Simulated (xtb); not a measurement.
# CH4BrFGa− (SMILES [CH3][GaH-]([F])[Br]) at GFN1-xTB

Aim: the energy change on altering one bond length of CH4BrFGa− at GFN1-xTB, from 2 runs. 

The calculation is run with xtb 6.7.1.

1 further run of the same task is left out (set aside as unsound or not needed).

## Step 1: Starting point

The species is CH4BrFGa− (8 atoms), meant as a singlet with charge -1. As SMILES, `[CH3][GaH-]([F])[Br]`. The shape comes from GFN2-xTB, which is rough for such elements, and wasn't checked as a minimum.

Bond lengths: C1–Ga2 2.039 Å, Ga2–F3 1.808 Å, Ga2–Br4 2.337 Å, C1–H5 1.096 Å, C1–H6 1.096 Å, C1–H7 1.098 Å, Ga2–H8 1.574 Å. Some angles: C1–Ga2–F3 110.1°, C1–Ga2–Br4 109.5°, F3–Ga2–Br4 106.8°, C1–Ga2–H8 119.9°, F3–Ga2–H8 104.8°, Br4–Ga2–H8 104.9°, Ga2–C1–H5 113.1°, Ga2–C1–H6 112.3°, Ga2–C1–H7 111.1°, H5–C1–H6 106.8°.

## Step 2: Energy and forces at GFN1-xTB

Contents of .CHRG:

```
-1
```

Contents of .UHF:

```
0
```

Contents of coord:

```
$coord angs
    -0.1865700     1.1259500    -0.0502200  C
     0.1261700    -0.8706500     0.2203000  Ga
     1.8874900    -1.1962400     0.4661300  F
    -0.5113200    -2.0294500    -1.7062900  Br
    -1.2396900     1.3779700    -0.2202000  H
     0.1451900     1.7182400     0.8096800  H
     0.3685800     1.4984500    -0.9211300  H
    -0.5898500    -1.6242700     1.4017400  H
$end
```

Started as:

```bash
$ xtb coord --gfn 1 --grad | tee run.log
```

Standard output, shortened:

```text
* xtb version 6.7.1
[...]
          :  # basis functions                  36          :
[...]
          :  # electrons                        26          :
[...]
          :  Hamiltonian                  GFN1-xTB          :
[...]
          :  net charge                         -1          :
          :  unpaired electrons                  0          :
[...]
   *** convergence criteria satisfied after 11 iterations ***
[...]
         ::                     SUMMARY                     ::
         :::::::::::::::::::::::::::::::::::::::::::::::::::::
         :: total energy             -14.971674394322 Eh    ::
         :: gradient norm              0.026570341894 Eh/a0 ::
         :: HOMO-LUMO gap              6.433235950398 eV    ::
         ::.................................................::
         :: SCC energy               -15.039839462261 Eh    ::
         :: -> electrostatic           0.144756135845 Eh    ::
         :: repulsion energy           0.070445818519 Eh    ::
         :: dispersion energy         -0.002280750580 Eh    ::
         :: halogen bond corr.         0.000000000000 Eh    ::
         :: add. restraining           0.000000000000 Eh    ::
         :: total charge              -1.000000000000 e     ::
         :::::::::::::::::::::::::::::::::::::::::::::::::::::
[...]
        13        2.0000           -0.2172698              -5.9122 (HOMO)
        14                          0.0191473               0.5210 (LUMO)
[...]
     #   Z sym  total        # sym  WBO       # sym  WBO       # sym  WBO
 ---------------------------------------------------------------------------
     1   6 C    3.887 --     6 H    0.968     5 H    0.966     7 H    0.963
                             2 Ga   0.847
     2  31 Ga   3.806 --     4 Br   1.173     8 H    0.849     1 C    0.847
                             3 F    0.845
     3   9 F    0.949 --     2 Ga   0.845
     4  35 Br   1.290 --     2 Ga   1.173
     5   1 H    1.008 --     1 C    0.966
     6   1 H    1.008 --     1 C    0.968
     7   1 H    1.006 --     1 C    0.963
     8   1 H    0.976 --     2 Ga   0.849
 ---------------------------------------------------------------------------
[...]
          | TOTAL ENERGY              -14.971674394322 Eh   |
          | GRADIENT NORM               0.026570341894 Eh/α |
          | HOMO-LUMO GAP               6.433235950398 eV   |
           -------------------------------------------------
[...]
```

Standard error:

```text
normal termination of xtb
```

Wall time 0.044 s (1 thread of Intel Xeon Platinum 8259CL at 2.50GHz (Skylake/Cascade Lake), shared host).

## Step 3: The distorted shape

.CHRG is that of step 2.

.UHF is that of step 2.

Contents of geom.xyz:

```xyz
8
start
C     -0.028633     1.088155    -0.024728
Ga     0.284107    -0.908445     0.245792
F      2.045427    -1.234035     0.491622
Br    -0.353383    -2.067245    -1.680798
H     -1.239690     1.377970    -0.220200
H      0.303127     1.680445     0.835172
H      0.526517     1.460655    -0.895638
H     -0.431913    -1.662065     1.427232
```

Started as:

```bash
$ xtb geom.xyz --json --grad --gfn 1 > out.txt
```

Standard output, shortened:

```text
* xtb version 6.7.1
[...]
          :  # basis functions                  36          :
[...]
          :  # electrons                        26          :
[...]
          :  Hamiltonian                  GFN1-xTB          :
[...]
          :  net charge                         -1          :
          :  unpaired electrons                  0          :
[...]
   *** convergence criteria satisfied after 11 iterations ***
[...]
         ::                     SUMMARY                     ::
         :::::::::::::::::::::::::::::::::::::::::::::::::::::
         :: total energy             -14.960736839523 Eh    ::
         :: gradient norm              0.082064553745 Eh/a0 ::
         :: HOMO-LUMO gap              6.412189443400 eV    ::
         ::.................................................::
         :: SCC energy               -15.017363001625 Eh    ::
         :: -> electrostatic           0.143747705148 Eh    ::
         :: repulsion energy           0.058907147169 Eh    ::
         :: dispersion energy         -0.002280985067 Eh    ::
         :: halogen bond corr.         0.000000000000 Eh    ::
         :: add. restraining           0.000000000000 Eh    ::
         :: total charge              -1.000000000000 e     ::
         :::::::::::::::::::::::::::::::::::::::::::::::::::::
[...]
        13        2.0000           -0.2190286              -5.9601 (HOMO)
        14                          0.0166150               0.4521 (LUMO)
[...]
     #   Z sym  total        # sym  WBO       # sym  WBO       # sym  WBO
 ---------------------------------------------------------------------------
     1   6 C    3.877 --     6 H    0.971     7 H    0.966     5 H    0.948
                             2 Ga   0.852
     2  31 Ga   3.822 --     4 Br   1.174     1 C    0.852     8 H    0.850
                             3 F    0.845
     3   9 F    0.949 --     2 Ga   0.845
     4  35 Br   1.291 --     2 Ga   1.174
     5   1 H    1.003 --     1 C    0.948
     6   1 H    1.010 --     1 C    0.971
     7   1 H    1.008 --     1 C    0.966
     8   1 H    0.976 --     2 Ga   0.850
 ---------------------------------------------------------------------------
[...]
          | TOTAL ENERGY              -14.960736839523 Eh   |
          | GRADIENT NORM               0.082064553745 Eh/α |
          | HOMO-LUMO GAP               6.412189443400 eV   |
           -------------------------------------------------
[...]
```

Standard error:

```text
normal termination of xtb
```

It took 0.044 s on 1 thread of Intel Xeon Platinum 8259CL at 2.50GHz (Skylake/Cascade Lake), shared host.

## Step 4: Results

Level: GFN1-xTB.

| quantity | value |
| --- | --- |
| first shape: total energy | -14.97167 Eh |
| first shape: HOMO energy | -5.91 eV |
| first shape: LUMO energy | 0.52 eV |
| first shape: HOMO–LUMO gap | 6.43 eV |
| first shape: dispersion energy | -5.99 kJ/mol |
| first shape: largest force on an atom | 1.004 eV/Å |
| distorted shape: total energy | -14.96074 Eh |
| distorted shape: HOMO energy | -5.96 eV |
| distorted shape: LUMO energy | 0.45 eV |
| distorted shape: HOMO–LUMO gap | 6.41 eV |
| distorted shape: dispersion energy | -5.99 kJ/mol |
| distorted shape: largest force on an atom | 3.121 eV/Å |
| energy change with the C1–H5 bond stretched from 1.096 to 1.261 Å | 0.298 eV |

In words: With the C1–H5 bond stretched from 1.096 to 1.261 Å the energy rises by 0.30 eV (28.7 kJ/mol). The first shape isn't relaxed at this level, so the change isn't measured from a minimum. The largest force (first shape) is 1.00 eV/Å: the shape isn't a stationary point for this species at this level.
